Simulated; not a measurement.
# HgPtBr3: a trial structure relaxed

The task: take a trial cell of HgPtBr3 to zero force and stress.

Method: DFT PBE, scalar-relativistic, plane waves, PAW.

### Step 1. The system as given

It takes space group Pm-3m (No. 221, cubic). Conventional cell: a = 5.036 Å, b = 5.036 Å, c = 5.036 Å, α = 90.00°, β = 90.00°, γ = 90.00°. Hg (site symmetry m-3m) is surrounded by 12 Br at 3.56 Å. Around Pt (site symmetry m-3m) lie 6 Br at 2.52 Å. Br (site symmetry 4/mmm) has 2 Pt at 2.52 Å and 4 Hg at 3.56 Å as nearest neighbours.

As a file:

```cif
data_structure
_symmetry_space_group_name_H-M 'P 1'
_symmetry_Int_Tables_number 1
_cell_length_a 5.0364
_cell_length_b 5.0364
_cell_length_c 5.0364
_cell_angle_alpha 90.000
_cell_angle_beta 90.000
_cell_angle_gamma 90.000
_cell_volume 127.75
loop_
_atom_site_label
_atom_site_type_symbol
_atom_site_fract_x
_atom_site_fract_y
_atom_site_fract_z
_atom_site_occupancy
Hg1 Hg 0.00000 0.00000 0.00000 1
Pt1 Pt 0.50000 0.50000 0.50000 1
Br1 Br 0.50000 0.50000 0.00000 1
Br2 Br 0.00000 0.50000 0.50000 1
Br3 Br 0.50000 0.00000 0.50000 1
```

The cell is invented: species swapped into a database cell of NdCrO3 (Pm-3m, No. 221), with Hg on the Nd sites, Pt on the Cr sites and Br on the O sites. The dimensions are guesses.

### Step 2. A first look at the guess

File input.yaml:

```yaml
crystal:
  lattice:
    - [5.0364333, 0.0, 0.0]
    - [0.0, 5.0364333, 0.0]
    - [0.0, 0.0, 5.0364333]
  atoms:
    - { symbol: Hg, position: [0.0, 0.0, 0.0] }
    - { symbol: Pt, position: [0.5, 0.5, 0.5] }
    - { symbol: Br, position: [0.5, 0.5, 0.0] }
    - { symbol: Br, position: [0.0, 0.5, 0.5] }
    - { symbol: Br, position: [0.5, 0.0, 0.5] }
basis:
  ecutwfc: 420
kpoints:
  mp_grid: { grid: [4, 4, 4] }
hamiltonian:
  xc: pbe
scf:
  occupations: { method: gaussian, width: 0.1 }
  lower_state_search: "off"
output:
  forces: true
  stress: true
  eigenvalues: true
```

Started as:

```console
> dft run input.yaml --threads 1 --pin off --max-ram 2048MiB --backend cpu --events-out ev --progress --plain --runs-dir out
```

The program printed, cut to the lines that bear on the results:

```text
Warning: RAYON_NUM_THREADS=1 ignored (pool sized by the plan → 1); use --threads N
[...]
Pseudopotentials: kind: paw
Pseudopotential: Hg, paw, valence charge 20, recommended cutoff 420 eV (normal), Hg.paw
Pseudopotential: Pt, paw, valence charge 18, recommended cutoff 420 eV (normal), Pt.paw
Pseudopotential: Br, paw, valence charge 7, recommended cutoff 420 eV (normal), Br.paw
Functional definition: PBE
[...]
Crystal: 5 atoms, lattice volume = 127.752 Å³
Basis set: ecut = 420 eV, 2517 PW (Γ), exchange–correlation on 72×72×72 points (8 copies of the dense FFT grid, shifted against one another)
Bands: 36, of which v1, the nominal top of the filled ones, is band 30 counted from 1 (29 counted from 0)
Symmetry: 48 space group operations
Space group: Pm-3m (ITA 221), of the structure as read, at distance tolerance 5.0e-5 Å
k-points: 10 of 64
[...]
SCF iter   1: F=—  HF=-34686.218228 eV  |F-HF|=—  |Δ(HF+E_count)|=         —  Δρ=1.57e-2  dr2=6.88e-1  ethr=1.77e-3  ⟨swp⟩=6.7  Hψ=1587  notcnv=0  defer=1
[...]
SCF iter   9: F=-34686.042594 eV  HF=-34686.042594 eV  |F-HF|=5.75e-10  |Δ(HF+E_count)|=   5.57e-9  Δρ=1.64e-6  dr2=2.76e-9  ethr=8.14e-11  ⟨swp⟩=2.6  Hψ=1145  notcnv=0
[...]
SCF converged after 9 iterations
Free energy (F): -34686.042594 eV
[...]
E sigma→0 (E₀):  -34686.037429 eV
Entropy (-TS):   -0.010331 eV (-2.066 meV/atom)
Fermi energy:    7.887946 eV
[...]
--- Forces (eV/Å), atoms counted from 1 ---
  atom   1  Hg    -0.00000000     0.00000000    -0.00000000
  atom   2  Pt     0.00000000     0.00000000     0.00000000
  atom   3  Br    -0.00000000    -0.00000000     0.00000000
  atom   4  Br     0.00000000     0.00000000     0.00000000
  atom   5  Br     0.00000000     0.00000000     0.00000000
[...]
--- Stress (GPa, compression-positive) ---
        4.503712      -0.000000       0.000000
       -0.000000       4.503712       0.000000
        0.000000       0.000000       4.503712
  P = ⅓ Tr σ = 4.5037 GPa (45.037 kbar)
--- Band table (eV; the first three rows and the last of 10) ---
[...]
```

Run time: 2.1 s. Hardware: 1 thread of Intel Xeon 6975P-C (Granite Rapids), shared host; peak memory 0.45 GiB.

The probe gives pressure 4.5 GPa, largest force 0.00 eV/Å, gap on this mesh none (metal). A cheap, loose relaxation comes first.

### Step 3. Spin check on a coarse mesh

Edit input.yaml of step 2 so:

```diff
@@ -7,3 +7,3 @@
     - { symbol: Hg, position: [0.0, 0.0, 0.0] }
-    - { symbol: Pt, position: [0.5, 0.5, 0.5] }
+    - { symbol: Pt, position: [0.5, 0.5, 0.5], spin: 1.0 }
     - { symbol: Br, position: [0.5, 0.5, 0.0] }
@@ -24 +24,4 @@
   eigenvalues: true
+  populations: true
+magnetization:
+  spin_polarized: true
```

Started as:

```console
> dft run input.yaml --threads 1 --pin off --max-ram 2048MiB --backend cpu --events-out ev --progress --plain --runs-dir out
```

The program printed, cut to the lines that bear on the results:

```text
[...]
SCF converged after 17 iterations
Magnetization: -0.0000 μB (29.5000 up, 29.5000 down)
Absolute magnetization: 0.0000 μB (∫|ρ↑−ρ↓|, with the PAW one-centre terms)
Spin contamination: 0.0000 ħ² per cell (⟨S²⟩ above its minimum at these occupations)
Per-site moments (μB) at R_I (Å): [(-3.739276385096716e-8, 1.4690346575122932), (3.5022372445025924e-7, 1.038764368125), (-1.6877721255562323e-7, 1.038764368125), (-1.6877721249090078e-7, 1.038764368125), (-1.6877721265405465e-7, 1.038764368125)]
Free energy (F): -34686.042594 eV
[...]
E sigma→0 (E₀):  -34686.037428 eV
Entropy (-TS):   -0.010332 eV (-2.066 meV/atom)
Fermi energy:    7.887948 eV
[...]
--- Forces (eV/Å), atoms counted from 1 ---
  atom   1  Hg     0.00000000     0.00000000     0.00000000
  atom   2  Pt     0.00000000    -0.00000000     0.00000000
  atom   3  Br     0.00000000    -0.00000000    -0.00000000
  atom   4  Br     0.00000000    -0.00000000     0.00000000
  atom   5  Br    -0.00000000    -0.00000000     0.00000000
[...]
--- Stress (GPa, compression-positive) ---
        4.503729      -0.000000       0.000000
       -0.000000       4.503729       0.000000
        0.000000      -0.000000       4.503729
  P = ⅓ Tr σ = 4.5037 GPa (45.037 kbar)
--- Band table (eV; the first three rows and the last of 20) ---
[...]
--- Löwdin populations: 5 sites ---
  site symbol       q [e]    m [muB]
     0     Hg     19.6792    -0.0000
     1     Pt     17.5089     0.0000
     2     Br      7.1827    -0.0000
     3     Br      7.1827    -0.0000
     4     Br      7.1827    -0.0000
  spilling = 0.004472 (of n_electrons = 59.000000)
```

It took 5.3 s on 1 thread of Intel Xeon 6975P-C (Granite Rapids), shared host; peak memory 0.47 GiB.

Per atom:

```
atom  Löwdin electrons
 Hg1             19.68
 Pt2             17.51
 Br3              7.18
 Br4              7.18
 Br5              7.18
```

The Löwdin counts miss 0.26 of the 59 electrons, which the atomic orbitals do not span, so they are no charges.

The same cell is solved with trial moments on Pt. The largest site moment that stays is 0.00 μB and the cell's total 0.00 μB. The workflow keeps spin only above 0.25 μB on a site, so the next run goes without spin.

### Step 4. Rough relaxation on the coarse mesh

Edit input.yaml of step 3 so:

```diff
@@ -7,3 +7,3 @@
     - { symbol: Hg, position: [0.0, 0.0, 0.0] }
-    - { symbol: Pt, position: [0.5, 0.5, 0.5], spin: 1.0 }
+    - { symbol: Pt, position: [0.5, 0.5, 0.5] }
     - { symbol: Br, position: [0.5, 0.5, 0.0] }
@@ -24,4 +24,6 @@
   eigenvalues: true
-  populations: true
-magnetization:
-  spin_polarized: true
+relax:
+  adjacent_minimum: "off"
+  f_tol: 0.04
+  max_steps: 70
+  cell: { stress_tol: 0.4 }
```

Started as:

```console
> dft run input.yaml --threads 1 --pin off --max-ram 2048MiB --backend cpu --events-out ev --progress --plain --runs-dir out
```

The program printed:

```text
Warning: RAYON_NUM_THREADS=1 ignored (pool sized by the plan → 1); use --threads N
Engine: dft, x86_64-unknown-linux-gnu
[... 5 set-up lines as earlier in the session ...]
  parameter kappa = 0.804
  parameter beta = 0.06672455060314922
  exchange = pbe_x(kappa = kappa, mu = beta*pi^2/3)
  correlation = pbe_c(beta = beta)
Crystal: 5 atoms, lattice volume = 127.752 Å³
Basis set: ecut = 420 eV, 2517 PW (Γ), exchange–correlation on 72×72×72 points (8 copies of the dense FFT grid, shifted against one another)
Bands: 36, of which v1, the nominal top of the filled ones, is band 30 counted from 1 (29 counted from 0)
[... 2 set-up lines as earlier in the session ...]
k-points: 10 of 64
Non-local potential: Hg, projectors of the file, l = 0: 3, l = 1: 2, l = 2: 2, l = 3: 1
Non-local potential: Pt, projectors of the file, l = 0: 3, l = 1: 2, l = 2: 2, l = 3: 1
Non-local potential: Br, projectors of the file, l = 0: 2, l = 1: 2, l = 2: 2
PAW form: soft (Blöchl's): semilocal exchange-correlation on the pseudo side does not see the compensation charge
PAW one-centre angular grid: Hg, 590 points (default); XC on 64 Gauss nodes
PAW one-centre angular grid: Pt, 590 points (default); XC on 64 Gauss nodes
PAW one-centre angular grid: Br, 110 points (default); XC on 64 Gauss nodes
Initial density: superposition of atomic densities (neutral atoms: chi_scale 0, normalization atom), corrected by the library's trained network
Initial wavefunctions: pseudopotential atomic-orbital guess
Functional: x = pbe(κ = 0.804, μ = 0.2195149727645171), c = pbe(β = 0.06672455060314922)
SCF iter   1: F=—  HF=-34686.218228 eV  |F-HF|=—  |Δ(HF+E_count)|=         —  Δρ=1.57e-2  dr2=6.88e-1  ethr=1.77e-3  ⟨swp⟩=6.7  Hψ=1587  notcnv=0  defer=1
preconditioner: auto → Resta (q_TF=auto, 2.399 Å⁻¹)  ε∞=5.8  [insulator: Δε(μ)=0.216 eV  Ē_g=9.883 eV  σ=0.100 eV  W_gap=0.86  n_scr=26 (ndim 8)  ℏωp=21.5 eV  f_vac=0.017  D(μ)=0.75/eV (n_scr^D=0)  ε∞_Penn≈5.8]
SCF iter   2: F=—  HF=-34686.077177 eV  |F-HF|=—  |Δ(HF+E_count)|=   1.41e-1  Δρ=6.92e-3  dr2=9.22e-2  ethr=1.17e-3  ⟨swp⟩=2.1  Hψ=526  notcnv=0  defer=10
preconditioner: auto → LDOS  [insulator: Δε(μ)=0.120 eV  Ē_g=9.880 eV  σ=0.100 eV  W_gap=0.55  n_scr=26 (ndim 8)  ℏωp=21.5 eV  f_vac=0.018  D(μ)=1.39/eV (n_scr^D=6)  ε∞_Penn≈5.8  β→1.0]
SCF iter   3: F=—  HF=-34686.047594 eV  |F-HF|=—  |Δ(HF+E_count)|=   2.96e-2  Δρ=3.64e-3  dr2=2.45e-2  ethr=1.56e-4  ⟨swp⟩=2.0  Hψ=627  notcnv=0  defer=11
SCF iter   4: F=—  HF=-34686.042984 eV  |F-HF|=—  |Δ(HF+E_count)|=   4.61e-3  Δρ=9.49e-4  dr2=1.69e-3  ethr=4.16e-5  ⟨swp⟩=2.1  Hψ=608  notcnv=0  defer=13
SCF iter   5: F=—  HF=-34686.042836 eV  |F-HF|=—  |Δ(HF+E_count)|=   1.49e-4  Δρ=5.67e-4  dr2=9.18e-4  ethr=2.86e-6  ⟨swp⟩=2.1  Hψ=556  notcnv=0  defer=13
SCF iter   6: F=—  HF=-34686.042710 eV  |F-HF|=—  |Δ(HF+E_count)|=   1.25e-4  Δρ=3.23e-4  dr2=2.89e-4  ethr=1.56e-6  ⟨swp⟩=1.0  Hψ=347  notcnv=0  defer=13
SCF iter   7: F=—  HF=-34686.042656 eV  |F-HF|=—  |Δ(HF+E_count)|=   5.48e-5  Δρ=5.13e-5  dr2=5.32e-6  ethr=4.89e-7  ⟨swp⟩=1.7  Hψ=357  notcnv=0  defer=13
SCF iter   8: F=—  HF=-34686.042594 eV  |F-HF|=—  |Δ(HF+E_count)|=   6.13e-5  Δρ=6.47e-6  dr2=5.67e-8  ethr=1.69e-10  ⟨swp⟩=10.3  Hψ=2046  notcnv=0
SCF iter   9: F=-34686.042594 eV  HF=-34686.042594 eV  |F-HF|=4.37e-10  |Δ(HF+E_count)|=   7.92e-9  Δρ=1.84e-6  dr2=3.14e-9  ethr=9.60e-11  ⟨swp⟩=2.7  Hψ=1178  notcnv=0
SCF 1 converged in 9 iterations: F = -34686.042594 eV  dr2 = 3.14e-9
relax step   1: F+E_penalty+E_count = -34686.04259438 eV  Δ(F+E_penalty+E_count) = +0.000e0 eV  max|allowed force component| = 4.186e-29 eV/Å  Δτ_max = 0.0000 Å  P = +4.504 GPa  Ω = 127.752 Å³  (9 SCF iters, dr2 threshold 1.00e-7 eV, accepted)
Crystal: 5 atoms, lattice volume = 138.815 Å³
Basis set: ecut = 420 eV, 2721 PW (Γ), exchange–correlation on 72×72×72 points (8 copies of the dense FFT grid, shifted against one another)
Initial density: handed on by an earlier stage of this run
Initial wavefunctions: those handed on with the density
iter 1 solved again at ethr=2.84e-4 eV; its pass at ethr=3.10e-3 eV (dr2=1.68e-1 eV) is discarded
SCF iter   1: F=—  HF=-34686.202058 eV  |F-HF|=—  |Δ(HF+E_count)|=         —  Δρ=6.43e-3  dr2=1.73e-1  ethr=2.84e-4  ⟨swp⟩=1.6  Hψ=1742  notcnv=0
preconditioner: auto → LDOS  [metal: Δε(μ)=0.069 eV  Ē_g=9.456 eV  σ=0.100 eV  W_gap=0.36  n_scr=26 (ndim 8)  ℏωp=20.7 eV  f_vac=0.026  D(μ)=5.93/eV (n_scr^D=56)  β→1.0]
SCF iter   2: F=—  HF=-34686.183238 eV  |F-HF|=—  |Δ(HF+E_count)|=   1.88e-2  Δρ=3.15e-3  dr2=3.04e-2  ethr=2.84e-4  ⟨swp⟩=1.0  Hψ=360  notcnv=0
SCF iter   3: F=—  HF=-34686.181346 eV  |F-HF|=—  |Δ(HF+E_count)|=   1.89e-3  Δρ=2.07e-3  dr2=8.59e-3  ethr=5.14e-5  ⟨swp⟩=2.0  Hψ=504  notcnv=0
SCF iter   4: F=—  HF=-34686.179513 eV  |F-HF|=—  |Δ(HF+E_count)|=   1.83e-3  Δρ=5.26e-4  dr2=6.88e-4  ethr=1.46e-5  ⟨swp⟩=2.0  Hψ=586  notcnv=0
SCF iter   5: F=—  HF=-34686.179440 eV  |F-HF|=—  |Δ(HF+E_count)|=   7.33e-5  Δρ=1.23e-4  dr2=3.04e-5  ethr=1.17e-6  ⟨swp⟩=2.2  Hψ=627  notcnv=0
SCF iter   6: F=—  HF=-34686.179349 eV  |F-HF|=—  |Δ(HF+E_count)|=   9.11e-5  Δρ=1.99e-5  dr2=7.54e-7  ethr=5.15e-8  ⟨swp⟩=2.1  Hψ=489  notcnv=0
SCF iter   7: F=-34686.179349 eV  HF=-34686.179349 eV  |F-HF|=2.86e-8  |Δ(HF+E_count)|=   5.16e-8  Δρ=4.09e-6  dr2=4.37e-8  ethr=8.47e-10  ⟨swp⟩=8.7  Hψ=1525  notcnv=0
SCF 2 converged in 7 iterations: F = -34686.179349 eV  dr2 = 4.37e-8
relax step   2: F+E_penalty+E_count = -34686.17934884 eV  Δ(F+E_penalty+E_count) = -1.368e-1 eV  max|allowed force component| = 1.184e-28 eV/Å  Δτ_max = 0.0000 Å  P = -0.103 GPa  Ω = 138.815 Å³  energy of the carried Pulay correction = -2.034e-3 eV  (7 SCF iters, dr2 threshold 5.00e-7 eV, accepted)
Initial wavefunctions: pseudopotential atomic-orbital guess (no wavefunctions were taken with the density)
iter 1 solved again at ethr=4.13e-7 eV; its pass at ethr=3.10e-3 eV (dr2=2.44e-4 eV) is discarded
SCF iter   1: F=—  HF=-34686.179779 eV  |F-HF|=—  |Δ(HF+E_count)|=         —  Δρ=2.27e-4  dr2=4.50e-6  ethr=4.13e-7  ⟨swp⟩=4.0  Hψ=2559  notcnv=0
preconditioner: auto → LDOS  [insulator: Δε(μ)=0.192 eV  Ē_g=9.474 eV  σ=0.100 eV  W_gap=0.67  n_scr=26 (ndim 8)  ℏωp=20.7 eV  f_vac=0.022  D(μ)=2.50/eV (n_scr^D=18)  ε∞_Penn≈5.8  β→1.0]
SCF iter   2: F=—  HF=-34686.180869 eV  |F-HF|=—  |Δ(HF+E_count)|=   1.09e-3  Δρ=2.84e-5  dr2=7.32e-7  ethr=7.63e-9  ⟨swp⟩=2.0  Hψ=658  notcnv=0
SCF iter   3: F=—  HF=-34686.180868 eV  |F-HF|=—  |Δ(HF+E_count)|=   4.82e-7  Δρ=1.20e-5  dr2=1.90e-7  ethr=1.24e-9  ⟨swp⟩=2.0  Hψ=654  notcnv=0
SCF iter   4: F=—  HF=-34686.180869 eV  |F-HF|=—  |Δ(HF+E_count)|=   2.20e-7  Δρ=2.10e-6  dr2=6.31e-9  ethr=3.22e-10  ⟨swp⟩=2.0  Hψ=615  notcnv=0
SCF iter   5: F=-34686.180869 eV  HF=-34686.180869 eV  |F-HF|=7.35e-10  |Δ(HF+E_count)|=   1.67e-8  Δρ=9.13e-7  dr2=1.53e-9  ethr=5.42e-12  ⟨swp⟩=5.9  Hψ=1390  notcnv=0
SCF 3 converged in 5 iterations: F = -34686.180869 eV  dr2 = 1.53e-9
relax step   3: F+E_penalty+E_count = -34686.18086863 eV  Δ(F+E_penalty+E_count) = -1.520e-3 eV  max|allowed force component| = 5.512e-29 eV/Å  Δτ_max = 0.0000 Å  P = -0.118 GPa  Ω = 138.815 Å³  stress off target by 1.18e-1 GPa  SCF on the basis re-selected at this cell (its energy is not comparable with the rows above)  (5 SCF iters)
basis re-selected at this cell: Δ(F+E_penalty+E_count) = -1.520e-3 eV, ΔP = -0.014 GPa vs the last step (what re-selecting the basis moved, of the pressure what is left beyond the Pulay correction that the steps carried, after the strain that the cell walked since its last selection, with what the two solves' SCF thresholds leave and, on support functions, any second-order correction that the steps lacked; it is no measure of the basis error at this ecutwfc). This SCF's stress stands 1.18e-1 GPa from its target on what of the cell is left free (relax.cell.stress_tol is 4.00e-1 GPa) and its largest allowed force component is 5.51e-29 eV/Å (relax.f_tol is 4.00e-2 eV/Å): within both
SCF converged after 5 iterations
Free energy (F): -34686.180869 eV
Harris-Foulkes:  -34686.180869 eV  (|F-HF|=7.35e-10)
Internal energy: -34686.168367 eV  (E = F + TS)
E sigma→0 (E₀):  -34686.174618 eV
Entropy (-TS):   -0.012502 eV (-2.500 meV/atom)
Fermi energy:    6.567112 eV
--- Per-component energies (eV) ---
  E_band       = -932.417271
  E_kinetic    = 1638.388532
  E_local      = -6862.016489  (includes V_loc(G=0)·N_el)
  E_nonlocal   = 485.875727
  E_hartree    = 2722.081976
  E_xc         = -1270.484028
  E_vxc        = -869.030114  (∫ρ·V_xc dr)
  E_paw        = -26141.380146  (= ΣΔE_a)
  E_vpaw       = -769.800901  (= ΣTr[D̂ρ^β])
  E_aug_tail   = 0.001172  (compensation charges beyond the density's cutoff)
  E_ewald      = -5258.635111
  E_smearing   = -0.012502  (= −TS)
  E_closure    = -0.000000  (closes the sum)
  Σ components = -34686.180869   (vs F -34686.180869, Δ=0.00e0)
--- Forces (eV/Å), atoms counted from 1 ---
  atom   1  Hg     0.00000000    -0.00000000    -0.00000000
  atom   2  Pt    -0.00000000     0.00000000     0.00000000
  atom   3  Br    -0.00000000     0.00000000     0.00000000
  atom   4  Br    -0.00000000    -0.00000000    -0.00000000
  atom   5  Br    -0.00000000    -0.00000000     0.00000000
  max |Σ_I F_I| component: 1.45e-28 eV/Å
--- Stress (GPa, compression-positive) ---
       -0.117588      -0.000000       0.000000
       -0.000000      -0.117588      -0.000000
        0.000000      -0.000000      -0.117588
  P = ⅓ Tr σ = -0.1176 GPa (-1.176 kbar)
--- Band table (eV; the first three rows and the last of 10) ---
  k-point 0: bands = ["-106.1181", "-91.8841", "-54.5823", "-54.5823", "-54.5823", "-46.1266", "-46.1266", "-46.1266", "-8.9139", "-8.1068", "-8.1068", "1.9681", "1.9681", "1.9742", "1.9742", "1.9742", "2.0825", "2.0825", "2.0825", "3.6437", "3.6437", "3.6437", "4.1339", "4.1339", "4.6274", "4.6274", "4.6274", "4.7797", "4.7797", "4.7797", "4.9407", "7.0525", "13.5447", "13.5447", "13.6123", "13.6123"]
  k-point 1: bands = ["-106.1181", "-91.8841", "-54.5823", "-54.5823", "-54.5823", "-46.1266", "-46.1266", "-46.1266", "-8.7991", "-8.1392", "-8.1029", "1.0655", "1.8270", "1.8270", "1.9253", "1.9782", "1.9871", "2.3034", "2.3034", "3.1859", "3.1859", "3.3838", "3.6414", "4.1330", "4.6007", "4.7835", "4.7835", "5.1478", "5.1847", "5.1847", "5.8604", "8.8703", "11.6053", "12.8860", "12.8860", "14.2900"]
  k-point 2: bands = ["-106.1181", "-91.8841", "-54.5823", "-54.5823", "-54.5823", "-46.1266", "-46.1266", "-46.1266", "-8.6592", "-8.1936", "-8.0991", "0.3712", "1.7587", "1.7587", "1.8827", "1.9823", "2.0053", "2.5828", "2.5828", "2.7334", "2.7334", "2.9647", "3.6390", "4.1322", "4.5758", "4.8630", "4.8630", "5.3279", "5.5290", "5.5290", "6.6015", "10.4450", "11.4848", "12.4373", "12.4373", "14.9084"]
  k-point 9: bands = ["-106.1182", "-91.8841", "-54.5823", "-54.5823", "-54.5823", "-46.1266", "-46.1266", "-46.1266", "-8.1689", "-8.1689", "-8.1689", "-0.6099", "0.7758", "0.7758", "1.8855", "1.8855", "1.8855", "1.9924", "1.9924", "1.9924", "2.0149", "2.0149", "5.1088", "5.3495", "5.3495", "5.3495", "5.5102", "5.5102", "5.5102", "8.9110", "8.9110", "12.1622", "12.1622", "12.1622", "13.3103", "13.3103"]
--- Relaxed structure (2 steps of the walk, 2 accepted, 1 SCFs on fresh bases) ---
  F+E_penalty+E_count = -34686.18086863 eV   max|allowed force component| = 5.512e-29 eV/Å   (the final SCF, on the basis selected at the relaxed cell)
  cell:  # Å, volume = 138.8150 Å³
    - [5.177802910623924, 3.209883240645393e-35, -1.0271626370065257e-33]
    - [3.209883240645393e-35, 5.177802910623924, 0.0]
    - [-1.0271626370065257e-33, 0.0, 5.177802910623924]
  atoms:
    - { symbol: Hg, position: [1.4674583621679288e-34, 8.285324086072995e-36, 1.465865030612915e-35] }
    - { symbol: Pt, position: [0.49999999999999994, 0.49999999999999994, 0.49999999999999994] }
    - { symbol: Br, position: [0.49999999999999994, 0.49999999999999994, -4.4613283540393e-36] }
    - { symbol: Br, position: [-5.162394238245482e-35, 0.49999999999999994, 0.49999999999999994] }
    - { symbol: Br, position: [0.49999999999999994, 3.1866631100280608e-37, 0.49999999999999994] }
```

It took 5.8 s on 1 thread of Intel Xeon 6975P-C (Granite Rapids), shared host; peak memory 0.47 GiB.

Relaxation path:

| step | energy from step 1 (eV/cell) | largest force component (eV/Å) | pressure (GPa) | volume (Å³) |
| --- | --- | --- | --- | --- |
| 1 | 0.0000 | 0.0000 | 4.50 | 127.75 |
| 2 | -0.1368 | 0.0000 | -0.10 | 138.82 |
| 3 | -0.1383 | 0.0000 | -0.12 | 138.82 |

Step 1 is the start. Step 3 repeats the geometry before it on a plane-wave basis chosen anew for that cell, so its energy need not be comparable with the rows above.

|  | before | after | change |
| --- | --- | --- | --- |
| a (Å) | 5.036 | 5.178 | +2.8 % |
| b (Å) | 5.036 | 5.178 | +2.8 % |
| c (Å) | 5.036 | 5.178 | +2.8 % |
| volume (Å³/atom) | 25.55 | 27.76 | +8.7 % |
| shortest distance (Å) | 2.518 | 2.589 | +2.8 % |
| space group (0.01 Å) | Pm-3m | Pm-3m | same |

Forces and stress were held to the start's 48 operations: a distortion of lower symmetry was not tested.

[end of part 1 of 2]
